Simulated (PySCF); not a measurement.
# MnF6 (-3): ligand-field states

Aim: compute the ligand-field states of MnF6 (-3).

Programs: PySCF 2.14.0, with routines of our own; each step states its level. All values are computed. Atoms count from 0.

## 1. The system as given

7 atoms, charge -3, states of the metal's open shell are computed; geometry from: model geometry, bond lengths from ionic radii.

## 2. Ligand-field states: state-averaged CASSCF in water

Job settings and geometry (Å):

```
{"job": {"kind": "lf", "basis": {"metal": "x2c-TZVPall", "ligand": "x2c-SVPall"}, "nevpt": true, "solvent": "water"}, "charge": -3, "metal": "Mn", "open_shell": "d4"}
Mn     0.000000     0.000000     0.000000
F      1.375323    -0.794043     1.122947
F      0.000000     1.588086     1.122947
F     -1.375323    -0.794043     1.122947
F      1.375323     0.794043    -1.122947
F     -1.375323     0.794043    -1.122947
F     -0.000000    -1.588086    -1.122947
```

Method: state-averaged CASSCF of the metal d shell, SC-NEVPT2 on the averaged canonical orbitals, state-interaction spin-orbit coupling.

On the command line:

```
OMP_NUM_THREADS=1 python lf_run.py task.json out
```

One launch serves the whole session: the jobs run in the order shown.

The log of the run:

```text
basis functions 132, electrons 82, active (4e, 5o)
stage 1: DIIS on the effective Fock matrix, level shift 0.30
cycle   1  E = -1748.6903319911  dE = -1.749e+03  max|g| = 3.728e+00
cycle   2  E = -1753.1640027109  dE = -4.474e+00  max|g| = 1.355e+00
cycle   3  E = -1754.3211327673  dE = -1.157e+00  max|g| = 5.302e-01
cycle   4  E = -1754.3888863691  dE = -6.775e-02  max|g| = 7.455e-02
cycle   5  E = -1754.3929670716  dE = -4.081e-03  max|g| = 5.163e-02
cycle   6  E = -1754.3940066514  dE = -1.040e-03  max|g| = 2.971e-02
cycle   7  E = -1754.3948402047  dE = -8.336e-04  max|g| = 8.426e-03
cycle   8  E = -1754.3948951238  dE = -5.492e-05  max|g| = 5.374e-03
cycle   9  E = -1754.3948821068  dE =  1.302e-05  max|g| = 6.157e-03
cycle  10  E = -1754.3948912800  dE = -9.173e-06  max|g| = 5.774e-03
cycle  11  E = -1754.3948980468  dE = -6.767e-06  max|g| = 5.211e-03
cycle  12  E = -1754.3949037150  dE = -5.668e-06  max|g| = 4.938e-03
cycle  13  E = -1754.3949088928  dE = -5.178e-06  max|g| = 4.701e-03
cycle  14  E = -1754.3949124446  dE = -3.552e-06  max|g| = 4.527e-03
cycle  15  E = -1754.3949146594  dE = -2.215e-06  max|g| = 4.196e-03
cycle  16  E = -1754.3949167827  dE = -2.123e-06  max|g| = 4.114e-03
cycle  17  E = -1754.3949199738  dE = -3.191e-06  max|g| = 4.040e-03
cycle  18  E = -1754.3949233754  dE = -3.402e-06  max|g| = 3.420e-03
cycle  19  E = -1754.3949265685  dE = -3.193e-06  max|g| = 3.155e-03
cycle  20  E = -1754.3949309307  dE = -4.362e-06  max|g| = 2.547e-03
cycle  21  E = -1754.3949329556  dE = -2.025e-06  max|g| = 2.097e-03
cycle  22  E = -1754.3949342036  dE = -1.248e-06  max|g| = 1.899e-03
cycle  23  E = -1754.3949343796  dE = -1.760e-07  max|g| = 1.808e-03
cycle  24  E = -1754.3949343794  dE =  1.346e-10  max|g| = 1.924e-03
cycle  25  E = -1754.3949342233  dE =  1.561e-07  max|g| = 2.128e-03
cycle  26  E = -1754.3949342829  dE = -5.963e-08  max|g| = 2.061e-03
stage 2: quasi-Newton rotations from the point of smallest gradient
cycle  28  E = -1754.3949377582  dE = -3.379e-06  max|g| = 1.170e-03
cycle  29  E = -1754.3949385557  dE = -7.975e-07  max|g| = 2.581e-04
cycle  30  E = -1754.3949385889  dE = -3.325e-08  max|g| = 2.664e-05
cycle  31  E = -1754.3949385905  dE = -1.531e-09  max|g| = 1.431e-05
cycle  32  E = -1754.3949385907  dE = -1.860e-10  max|g| = 3.152e-06
converged average energy = -1754.3949385907

 mult deg   label        CASSCF/cm-1   NEVPT2/cm-1
   5   2   5Eg                 0.0           0.0
   3   3   3T1g            13276.6        9149.1
   5   3   5T2g            12287.0       15119.4
   1   3   1T2g            24812.2       19841.4
   3   2   3Eg             22323.0       21493.7
   1   2   1Eg             25995.0       22074.8
   3   3   3T1g            23742.3       22094.2
   3   3   3T2g            24605.9       23019.4
   3   1   3A2g            26779.1       24764.1
   3   1   3A1g            27274.2       24838.5
   1   1   1A1g            31675.7       26806.0
   3   2   3Eg             30993.1       28251.9
   1   3   1T2g            33959.1       31893.7
   1   1   1A2g            33734.8       32566.2
   1   3   1T1g            35982.5       33779.3
   3   3   3T1g            33735.9       34498.7
   3   3   3T1g            35795.2       35652.0
   3   3   3T2g            35083.6       35926.8
   1   2   1Eg             40469.5       36730.4
   3   3   3T2g            43268.6       39709.9
   3   2   3Eg             42504.8       40880.5
   3   3   3T2g            41773.4       42100.0
   1   2   1Eg             46809.2       45927.2
   1   3   1T2g            44833.9       45978.0
   1   1   1A1g            47712.9       45983.2
   3   3   3T1g            44727.7       46610.1
   1   3   1T2g            53112.8       50194.6
   1   3   1T1g            52189.3       50658.0
   1   1   1A1g            57503.3       52881.4
   1   3   1T2g            58484.7       55723.6
   1   3   1T1g            57515.4       55844.7
   1   1   1A2g            59877.6       56942.1
   3   3   3T1g            63074.4       57641.0
   3   1   3A2g            68642.0       63800.2
   3   3   3T1g            70449.2       65741.1
   3   3   3T2g            70559.1       67542.1
   1   3   1T1g            72019.2       67562.4
   1   2   1Eg             74518.4       69689.5
   1   1   1A1g            74664.2       74450.7
   1   3   1T2g            82499.4       79141.0
   1   3   1T2g            95824.0       85987.5
   1   2   1Eg            100464.7       90598.1
   1   1   1A1g           124670.0      110919.8

spin-orbit levels / cm-1
      0.00  x1  5Eg 1.00
     10.58  x2  5Eg 1.00
     10.62  x1  5Eg 1.00
     21.06  x2  5Eg 1.00
     30.02  x2  5Eg 1.00
     30.05  x1  5Eg 1.00
     39.02  x1  5Eg 1.00
   8931.81  x1  3T1g 0.99
   9074.34  x1  3T1g 1.00
   9074.38  x2  3T1g 1.00
   9299.57  x1  3T1g 1.00
   9299.61  x2  3T1g 1.00
   9313.20  x2  3T1g 1.00
  14967.51  x1  5T2g 1.00
  14971.40  x1  5T2g 1.00
  14971.46  x2  5T2g 1.00
  14974.52  x1  5T2g 1.00
  14974.53  x2  5T2g 1.00
  15226.28  x2  5T2g 1.00
  15227.64  x2  5T2g 1.00
  15227.67  x1  5T2g 1.00
  15390.25  x1  5T2g 1.00
  15390.26  x2  5T2g 1.00
  19774.92  x1  1T2g 0.95
  19774.95  x2  1T2g 0.95
  21520.53  x1  3Eg 1.00
  21520.54  x1  3Eg 1.00
  21520.61  x1  3Eg 1.00
  21558.07  x1  3Eg 0.98
  21558.08  x1  3Eg 0.98
```

Wall time 12 s (1 thread of Arm Neoverse V2, shared host); peak memory 0.33 GiB.

In short:

| quantity | value |
| --- | --- |
| spin-orbit constant ζ | 343 cm⁻¹ |

Powder susceptibility:

| T (K) | χT (cm³ K/mol) | μ(eff) |
| --- | --- | --- |
| 2 | 0.756 | 2.46 |
| 5 | 1.715 | 3.70 |
| 10 | 2.407 | 4.39 |
| 20 | 2.762 | 4.70 |
| 30 | 2.854 | 4.78 |
| 50 | 2.909 | 4.82 |
| 75 | 2.929 | 4.84 |
| 100 | 2.937 | 4.85 |
| 150 | 2.946 | 4.85 |
| 200 | 2.951 | 4.86 |
| 250 | 2.955 | 4.86 |
| 300 | 2.958 | 4.86 |

Orbitals, density, ELF and potential are computed afterwards from the orbital file.

The spin density lies nearest to Mn0 93 %.

## 3. Ligand-field states: state-averaged CASSCF (polar angle and twist at [50, 60]°) in water

Job settings and geometry (Å):

```
{"job": {"kind": "lf", "basis": {"metal": "x2c-TZVPall", "ligand": "x2c-SVPall"}, "nevpt": true, "solvent": "water", "reuse": true}, "charge": -3, "metal": "Mn", "open_shell": "d4"}
Mn     0.000000     0.000000     0.000000
F      1.290340    -0.744978     1.250222
F      0.000000     1.489956     1.250222
F     -1.290340    -0.744978     1.250222
F      1.290340     0.744978    -1.250222
F     -1.290340     0.744978    -1.250222
F     -0.000000    -1.489956    -1.250222
```

Method: state-averaged CASSCF of the metal d shell, SC-NEVPT2 on the averaged canonical orbitals, state-interaction spin-orbit coupling.

The log of the run:

```text
basis functions 132, electrons 82, active (4e, 5o)
start from the orbitals of the previous structure
stage 1: DIIS on the effective Fock matrix, level shift 0.30
cycle   1  E = -1753.8351164007  dE = -1.754e+03  max|g| = 1.094e+00
cycle   2  E = -1754.3394596100  dE = -5.043e-01  max|g| = 2.013e-01
cycle   3  E = -1754.3723049390  dE = -3.285e-02  max|g| = 5.818e-02
cycle   4  E = -1754.3723592169  dE = -5.428e-05  max|g| = 5.691e-02
cycle   5  E = -1754.3727930336  dE = -4.338e-04  max|g| = 5.379e-02
cycle   6  E = -1754.3764376010  dE = -3.645e-03  max|g| = 3.830e-02
cycle   7  E = -1754.3768276154  dE = -3.900e-04  max|g| = 3.714e-02
cycle   8  E = -1754.3775054046  dE = -6.778e-04  max|g| = 3.301e-02
cycle   9  E = -1754.3777528438  dE = -2.474e-04  max|g| = 3.002e-02
cycle  10  E = -1754.3778468470  dE = -9.400e-05  max|g| = 2.985e-02
cycle  11  E = -1754.3779156960  dE = -6.885e-05  max|g| = 3.012e-02
cycle  12  E = -1754.3780147286  dE = -9.903e-05  max|g| = 2.968e-02
cycle  13  E = -1754.3780675215  dE = -5.279e-05  max|g| = 3.105e-02
cycle  14  E = -1754.3779323702  dE =  1.352e-04  max|g| = 3.387e-02
cycle  15  E = -1754.3778035749  dE =  1.288e-04  max|g| = 3.764e-02
cycle  16  E = -1754.3774995826  dE =  3.040e-04  max|g| = 4.223e-02
cycle  17  E = -1754.3770541570  dE =  4.454e-04  max|g| = 4.827e-02
stage 2: quasi-Newton rotations from the point of smallest gradient
cycle  19  E = -1754.3795928027  dE = -1.578e-03  max|g| = 6.614e-03
cycle  20  E = -1754.3797063012  dE = -1.135e-04  max|g| = 4.877e-03
cycle  21  E = -1754.3797202133  dE = -1.391e-05  max|g| = 1.154e-03
cycle  22  E = -1754.3797215799  dE = -1.367e-06  max|g| = 1.635e-04
cycle  23  E = -1754.3797216185  dE = -3.858e-08  max|g| = 3.505e-05
cycle  24  E = -1754.3797216228  dE = -4.271e-09  max|g| = 7.519e-06
converged average energy = -1754.3797216228

 mult deg   label        CASSCF/cm-1   NEVPT2/cm-1
   5   2   5Eg                 0.0           0.0
   3   2   3Eg             13178.1        8957.4
   3   1   3A2g            13638.7        9513.5
   5   1   5A1g            11461.5       14320.8
   5   2   5Eg             12877.2       15756.7
   1   1   1A1g            25003.3       19803.1
   1   2   1Eg             24746.0       19856.7
   3   2   3Eg             22344.8       21493.6
   3   1   3A2g            23478.7       21803.9
   1   2   1Eg             26091.5       22060.4
   3   2   3Eg             23757.4       22170.5
   3   2   3Eg             24563.8       22869.0
   3   1   3A1g            24722.2       23155.8
   3   1   3A2g            26827.6       24814.3
   3   1   3A1g            27459.0       25052.4
   1   1   1A1g            31807.0       26964.2
   3   2   3Eg             30640.6       28064.7
   1   2   1Eg             33857.4       31699.0
   1   1   1A1g            34028.0       32069.9
   1   1   1A2g            33743.9       32548.2
   1   1   1A2g            35752.3       33602.6
   3   2   3Eg             33318.0       33969.1
   1   2   1Eg             36248.8       34022.3
   3   1   3A2g            34338.1       34819.6
   3   2   3Eg             34758.2       35428.8
   3   1   3A2g            35823.1       35932.9
   3   1   3A1g            35409.6       36346.5
   3   2   3Eg             36449.5       36544.9
   1   2   1Eg             40385.0       36728.2
   3   2   3Eg             42331.2       40680.9
   3   1   3A1g            43973.0       41090.5
   3   1   3A1g            41513.4       41141.7
   3   2   3Eg             41375.0       41172.3
   3   2   3Eg             43571.0       41343.4
   1   1   1A1g            44406.3       45506.7
   1   2   1Eg             46803.6       45963.1
   1   1   1A1g            47682.7       46005.4
   1   2   1Eg             45018.2       46039.6
   3   2   3Eg             45008.9       46178.7
   3   1   3A2g            44569.5       46603.8
   1   2   1Eg             51505.5       48811.1
   1   1   1A1g            53886.9       50483.6
   1   1   1A2g            51997.6       50820.8
   1   2   1Eg             53025.1       51851.9
   1   1   1A1g            57446.0       53112.8
   1   2   1Eg             56751.6       53978.7
   1   1   1A1g            58121.5       55930.4
   1   1   1A2g            58196.9       56687.9
   1   2   1Eg             59176.2       56821.2
   3   2   3Eg             62542.8       57139.5
   1   1   1A2g            60147.1       57175.7
   3   1   3A2g            63714.5       58588.1
   3   1   3A2g            69271.3       64529.8
   3   1   3A2g            69858.1       64905.5
   3   2   3Eg             69367.1       65246.0
   3   1   3A1g            68833.4       65834.7
   1   1   1A2g            70725.3       65896.8
   1   2   1Eg             72885.6       68623.3
   3   2   3Eg             73230.7       69843.1
   1   2   1Eg             74668.7       69945.3

spin-orbit levels / cm-1
      0.00  x2  5Eg 1.00
     12.29  x1  5Eg 1.00
     33.44  x1  5Eg 1.00
     51.19  x1  5Eg 1.00
     51.22  x1  5Eg 1.00
     78.42  x1  5Eg 1.00
     78.44  x1  5Eg 1.00
    105.73  x1  5Eg 1.00
    106.09  x1  5Eg 1.00
   8837.63  x1  3Eg 0.95 3A2g 0.04
   8886.79  x1  3Eg 1.00
   9011.14  x1  3Eg 0.97 3A2g 0.03
   9011.15  x1  3Eg 0.97 3A2g 0.03
   9170.24  x1  3Eg 1.00
   9170.36  x1  3Eg 1.00
   9600.78  x1  3A2g 0.95 3Eg 0.04
   9607.36  x1  3A2g 0.97 3Eg 0.03
   9607.46  x1  3A2g 0.97 3Eg 0.03
  14354.97  x1  5A1g 0.98
  14358.58  x2  5A1g 0.99
  14369.40  x2  5A1g 0.99
  15587.32  x1  5Eg 1.00
  15587.38  x1  5Eg 1.00
  15708.49  x1  5Eg 0.99
  15708.51  x1  5Eg 0.99
  15820.84  x1  5Eg 0.99
  15820.85  x1  5Eg 0.99
  15919.02  x1  5Eg 1.00
  15934.60  x1  5Eg 0.98
  16026.96  x2  5Eg 0.99
```

Wall time 8.2 s (1 thread of Arm Neoverse V2, shared host); peak memory 0.34 GiB.

In short:

| quantity | value |
| --- | --- |
| spin-orbit constant ζ | 343 cm⁻¹ |

Powder susceptibility:

| T (K) | χT (cm³ K/mol) | μ(eff) |
| --- | --- | --- |
| 2 | 1.818 | 3.81 |
| 20 | 2.466 | 4.44 |
| 100 | 2.841 | 4.77 |
| 300 | 2.934 | 4.84 |

## 4. Ligand-field states: state-averaged CASSCF (polar angle and twist at [59, 60]°) in water

Job settings and geometry (Å):

```
{"job": {"kind": "lf", "basis": {"metal": "x2c-TZVPall", "ligand": "x2c-SVPall"}, "nevpt": true, "solvent": "water", "reuse": true}, "charge": -3, "metal": "Mn", "open_shell": "d4"}
Mn     0.000000     0.000000     0.000000
F      1.443829    -0.833595     1.001749
F      0.000000     1.667190     1.001749
F     -1.443829    -0.833595     1.001749
F      1.443829     0.833595    -1.001749
F     -1.443829     0.833595    -1.001749
F     -0.000000    -1.667190    -1.001749
```

Level: state-averaged CASSCF of the metal d shell, SC-NEVPT2 on the averaged canonical orbitals, state-interaction spin-orbit coupling.

The log of the run:

```text
basis functions 132, electrons 82, active (4e, 5o)
start from the orbitals of the previous structure
stage 1: DIIS on the effective Fock matrix, level shift 0.30
cycle   1  E = -1752.7012665423  dE = -1.753e+03  max|g| = 1.768e+00
cycle   2  E = -1754.2474990050  dE = -1.546e+00  max|g| = 3.546e-01
cycle   3  E = -1754.3528925376  dE = -1.054e-01  max|g| = 1.187e-01
cycle   4  E = -1754.3633328311  dE = -1.044e-02  max|g| = 1.016e-01
cycle   5  E = -1754.3660664621  dE = -2.734e-03  max|g| = 1.152e-01
cycle   6  E = -1754.3789642171  dE = -1.290e-02  max|g| = 5.812e-02
cycle   7  E = -1754.3798861111  dE = -9.219e-04  max|g| = 6.743e-02
cycle   8  E = -1754.3815396037  dE = -1.653e-03  max|g| = 5.118e-02
cycle   9  E = -1754.3822274519  dE = -6.878e-04  max|g| = 4.888e-02
cycle  10  E = -1754.3825850615  dE = -3.576e-04  max|g| = 4.382e-02
cycle  11  E = -1754.3828470779  dE = -2.620e-04  max|g| = 3.783e-02
cycle  12  E = -1754.3830586979  dE = -2.116e-04  max|g| = 3.523e-02
cycle  13  E = -1754.3831607532  dE = -1.021e-04  max|g| = 2.848e-02
cycle  14  E = -1754.3831262944  dE =  3.446e-05  max|g| = 3.266e-02
cycle  15  E = -1754.3830176031  dE =  1.087e-04  max|g| = 3.743e-02
cycle  16  E = -1754.3828339933  dE =  1.836e-04  max|g| = 4.353e-02
cycle  17  E = -1754.3828243536  dE =  9.640e-06  max|g| = 4.539e-02
cycle  18  E = -1754.3826524587  dE =  1.719e-04  max|g| = 4.679e-02
cycle  19  E = -1754.3827778059  dE = -1.253e-04  max|g| = 3.686e-02
cycle  20  E = -1754.3817801295  dE =  9.977e-04  max|g| = 4.235e-02
cycle  21  E = -1754.3794355624  dE =  2.345e-03  max|g| = 6.488e-02
stage 2: quasi-Newton rotations from the point of smallest gradient
cycle  23  E = -1754.3838737886  dE = -7.130e-04  max|g| = 9.577e-03
cycle  24  E = -1754.3839527057  dE = -7.892e-05  max|g| = 5.343e-03
cycle  25  E = -1754.3839659456  dE = -1.324e-05  max|g| = 6.571e-04
cycle  26  E = -1754.3839662324  dE = -2.868e-07  max|g| = 1.087e-04
cycle  27  E = -1754.3839662628  dE = -3.041e-08  max|g| = 5.584e-05
cycle  28  E = -1754.3839662654  dE = -2.531e-09  max|g| = 8.001e-06
converged average energy = -1754.3839662654

 mult deg   label        CASSCF/cm-1   NEVPT2/cm-1
   5   2   5Eg                 0.0           0.0
   3   1   3A2g            13124.6        8888.0
   3   2   3Eg             13447.7        9301.0
   5   2   5Eg             12076.0       14918.7
   5   1   5A1g            13076.7       15970.5
   1   1   1A1g            24591.5       19718.2
   1   2   1Eg             24928.1       19932.7
   3   2   3Eg             22361.5       21516.2
   3   2   3Eg             23598.3       21945.6
   1   2   1Eg             26115.7       22054.1
   3   1   3A2g            23938.3       22312.6
   3   1   3A1g            24239.4       22558.6
   3   2   3Eg             24812.8       23219.6
   3   1   3A2g            26809.1       24802.0
   3   1   3A1g            27393.5       24963.9
   1   1   1A1g            31814.1       26969.4
   3   2   3Eg             30813.2       28133.3
   1   1   1A1g            33907.8       31691.4
   1   2   1Eg             33941.9       31899.3
   1   1   1A2g            33749.7       32551.4
   1   2   1Eg             36029.9       33856.4
   3   2   3Eg             33783.6       33994.0
   1   1   1A2g            36274.4       34041.9
   3   1   3A2g            33371.8       34370.0
   3   1   3A1g            34671.4       35345.4
   3   1   3A2g            35967.6       35670.9
   3   2   3Eg             34912.0       35895.9
   1   2   1Eg             40409.7       36738.5
   3   2   3Eg             36496.5       36803.0
   3   2   3Eg             42457.7       40698.5
   3   1   3A1g            43575.5       40871.0
   3   1   3A1g            41346.7       41074.5
   3   2   3Eg             43293.2       41208.8
   3   2   3Eg             41653.7       41737.1
   1   2   1Eg             44719.8       45753.2
   1   2   1Eg             46832.5       45998.3
   3   1   3A2g            44423.2       46025.2
   1   1   1A1g            47716.7       46040.1
   1   1   1A1g            45057.1       46109.0
   3   2   3Eg             45311.8       46196.6
   1   1   1A1g            52122.8       49463.6
   1   2   1Eg             51846.6       49791.8
   1   1   1A2g            52019.3       50120.3
   1   2   1Eg             53742.5       51862.8
   1   1   1A1g            57525.2       52846.8
   1   2   1Eg             57064.1       54098.2
   1   1   1A2g            56469.6       54940.4
   3   1   3A2g            61664.7       56198.4
   1   1   1A1g            59052.1       56227.9
   1   1   1A2g            59955.5       56939.0
   1   2   1Eg             59244.7       57552.1
   3   2   3Eg             63737.9       58465.3
   3   2   3Eg             68099.2       63997.3
   3   1   3A2g            69038.9       64184.0
   1   2   1Eg             71341.8       66636.9
   3   1   3A2g            71439.4       67041.3
   3   2   3Eg             71945.2       68224.0
   3   1   3A1g            72336.5       69437.1
   1   1   1A2g            73831.0       69855.8
   1   2   1Eg             74692.6       69953.2

spin-orbit levels / cm-1
      0.00  x1  5Eg 1.00
      0.74  x1  5Eg 1.00
     32.16  x1  5Eg 1.00
     32.18  x1  5Eg 1.00
     62.23  x1  5Eg 1.00
     62.24  x1  5Eg 1.00
     83.61  x1  5Eg 1.00
    100.16  x1  5Eg 1.00
    118.36  x2  5Eg 1.00
   8869.53  x1  3A2g 0.81 3Eg 0.18
   8931.73  x1  3A2g 0.92 3Eg 0.08
   8931.77  x1  3A2g 0.92 3Eg 0.08
   9293.34  x1  3Eg 1.00
   9360.19  x1  3Eg 0.81 3A2g 0.18
   9421.06  x1  3Eg 0.92 3A2g 0.07
   9421.13  x1  3Eg 0.92 3A2g 0.07
   9471.00  x1  3Eg 1.00
   9471.10  x1  3Eg 1.00
  14867.85  x1  5Eg 1.00
  14867.96  x1  5Eg 1.00
  14908.04  x1  5Eg 0.98
  14908.06  x1  5Eg 0.98
  14950.53  x1  5Eg 0.97
  14950.55  x1  5Eg 0.97
  14980.93  x1  5Eg 0.95 5A1g 0.05
  15040.44  x1  5Eg 1.00
  15080.22  x2  5Eg 0.99
  16049.98  x2  5A1g 0.98
  16072.17  x2  5A1g 0.95 5Eg 0.04
  16079.06  x1  5A1g 0.95 5Eg 0.05
```

Wall time 8.8 s (1 thread of Arm Neoverse V2, shared host); peak memory 0.33 GiB.

In short:

| quantity | value |
| --- | --- |
| spin-orbit constant ζ | 343 cm⁻¹ |

Powder susceptibility:

| T (K) | χT (cm³ K/mol) | μ(eff) |
| --- | --- | --- |
| 2 | 1.696 | 3.68 |
| 20 | 2.341 | 4.33 |
| 100 | 2.816 | 4.75 |
| 300 | 2.928 | 4.84 |

(Part 1 of 3 ends here.)
